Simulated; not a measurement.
# AsH3 (singlet): inputs that go wrong at a displaced geometry (v2)

2 inputs are run for AsH3 (singlet) as typed; the log has to tell whether the result can be used and what must change.

Program: an electronic-structure code, Gaussian basis. Level of theory: the settings change from run to run. These are calculated values, not measurements.

14 further runs of the same task are left out: 8 that didn't finish, 6 set aside as unsound or not needed. Runs told in other sessions of the task aren't counted.

### 1 The geometry

The geometry is a PBE0/def2-TZVP stationary point (not a proven minimum) with its atoms shifted at random (size 0.100 Å). No spin-orbit coupling is included. The filled d shell of As may be among the frozen orbitals whatever the setting's name suggests.

4 atoms, charge 0, spin multiplicity 1.

Atoms are counted from 1 here; the program's logs count them from 0.

Bond lengths: As1–H2 1.396 Å, As1–H3 1.547 Å, As1–H4 1.594 Å. Angles: H2–As1–H3 91.3°, H2–As1–H4 89.1°, H3–As1–H4 91.4°.

As a file:

```xyz
4

As    0.0035    0.0012   -0.0333
H     1.0978    0.0236    0.8326
H    -0.7338    1.0640    0.8145
H    -0.6257   -1.1802    0.8317
```

### 2 Input 1

File in.yaml:

```yaml
crystal:
  periodic: [false, false, false]
  atoms:
    - {symbol: As, position_ang: [0.003520, 0.001246, -0.033349]}
    - {symbol: H, position_ang: [1.097758, 0.023595, 0.832628]}
    - {symbol: H, position_ang: [-0.733772, 1.063998, 0.814541]}
    - {symbol: H, position_ang: [-0.625665, -1.180215, 0.831718]}
basis:
  gaussian: {orbitals: "6-31G*"}
magnetization: {spin_polarized: false}
hamiltonian: {xc: {name: PBE0}}
correlation: {method: fic_mrcisd_q, electrons: all}
scf: {lower_state_search: light}
output: {forces: true}
```

Command:

```
$ dft run in.yaml --threads 1 --pin off --events-out ev --progress --plain --max-ram 2393MiB
```

Standard output:

```text
Error: this correlation method needs an active space: name one as the reference
```

Run time: 0.03 s. Hardware: 1 thread of Arm Neoverse V1, shared host.

What is wrong: The run was refused. This method needs an active space and has none. Cure: add an active_space block.

### 3 Input 2

File in.yaml:

```yaml
crystal:
  periodic: [false, false, false]
  atoms:
    - {symbol: As, position_ang: [0.003520, 0.001246, -0.033349]}
    - {symbol: H, position_ang: [1.097758, 0.023595, 0.832628]}
    - {symbol: H, position_ang: [-0.733772, 1.063998, 0.814541]}
    - {symbol: H, position_ang: [-0.625665, -1.180215, 0.831718]}
basis:
  gaussian: {orbitals: cc-pVDZ}
magnetization: {spin_polarized: false}
hamiltonian: {pseudopotentials: {relativity: scalar}}
correlation: {method: fic_mrcisd_q, electrons: valence}
```

Same command.

Standard output:

```text
Error: this correlation method needs an active space: name one as the reference
```

Run time: 0.03 s. Hardware: 1 thread of Arm Neoverse V1, shared host.

Diagnosis: The run was refused. This method needs an active space and has none. Cure: add an active_space block.

### 4 How the runs ended

| input | level | ended | cause | time |
| --- | --- | --- | --- | --- |
| 1 | 'fic_mrcisd_q'/6-31G* | refused | this method needs an active space and has none | 0.03 s |
| 2 | 'fic_mrcisd_q'/cc-pVDZ | refused | this method needs an active space and has none | 0.03 s |

2 refused.
